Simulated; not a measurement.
# HfAs (zincblende type): how the settings move a single-point run

Aim: see which settings change the result for HfAs (zincblende type), by how much, and at what cost.

Computed with an electronic-structure code (reference: DFT, PBE, all-electron PAW with datasets made for the crystal, scalar-relativistic, unless a step's input says otherwise).

1 further run of the same task is left out (it didn't finish). Runs told in other sessions of the task aren't counted.

## 1. Starting point

It takes space group F-43m (No. 216, cubic). The conventional cell has a = 6.011 Å, b = 6.011 Å, c = 6.011 Å, α = 90.00°, β = 90.00°, γ = 90.00°. Hf (site symmetry -43m) has 4 As at 2.60 Å in its first shell of neighbours. As (site symmetry -43m) has 4 Hf at 2.60 Å in its first shell of neighbours.

Structure file:

```xyz
2
Lattice="0.0000 3.0055 3.0055 3.0055 0.0000 3.0055 3.0055 3.0055 0.0000" Properties=species:S:1:pos:R:3 pbc="T T T"
Hf    0.0000    0.0000    0.0000
As    1.5027    1.5027    1.5027
```

## 2. The reference run

File input.yaml:

```yaml
crystal:
  lattice:
    - [0.0, 3.005495456, 3.005495456]
    - [3.005495456, 0.0, 3.005495456]
    - [3.005495456, 3.005495456, 0.0]
  atoms:
    - { symbol: Hf, position: [0.0, 0.0, 0.0] }
    - { symbol: As, position: [0.25, 0.25, 0.25] }
kpoints:
  mp_grid: { grid: [12, 12, 12] }
scf:
  occupations: { method: fermi_dirac, width: 0.08 }
hamiltonian:
  xc: pbe
  pseudopotentials: { kind: all_electron, datasets: crystal }
output:
  forces: true
  stress: true
  eigenvalues: true
```

On the command line:

```sh
dft run input.yaml --threads 1 --pin off --max-ram 2048MiB --backend cpu --events-out ev --progress --plain --runs-dir out
```

## 3. Changing settings: n_extra_bands 2

input.yaml, as its differences from that of step 2:

```diff
@@ -12,2 +12,3 @@
   occupations: { method: fermi_dirac, width: 0.08 }
+  n_extra_bands: 2
 hamiltonian:
```

Q: Predict the outcome of this session. Wanted: for each run, ending; energy change; pressure; gap; force.

**Answer**, as computed:

```
               run     ending  energy change  pressure (GPa)  gap (eV)  force (eV/Å)  cycles  time
         reference  converged              0             0.0      0.00          0.00      11  50 s
1: n_extra_bands 2  converged   0.0 meV/atom             0.0      0.00          0.00      11  45 s
```

Residual by cycle in the longest SCF loop of each run; runs are numbered as in the table. The quantity is the density residual dr2, in eV.

```
cycle  reference    run 1
    1       1.92     1.95
    2      0.649    0.675
    3     0.0212   0.0222
    4    0.00709   0.0072
    5    0.00105  0.00113
    6     1.4e-4   1.6e-4
    7     7.8e-5   9.7e-5
    8     1.1e-5   1.5e-5
    9     2.4e-6   2.4e-6
   10     1.7e-7   2.6e-7
   11     1.9e-8   3.2e-8
```

**Reading.** Energy and cycle count are those of the reference, so the change (band count) left the result and the number of cycles as they were.

Of two timed runs behind this (inputs of 2 atoms), the shorter took 45 s of wall time and the longer 50 s, on one thread of Arm Neoverse V1. The hosts were shared with other jobs. The program was a development build.
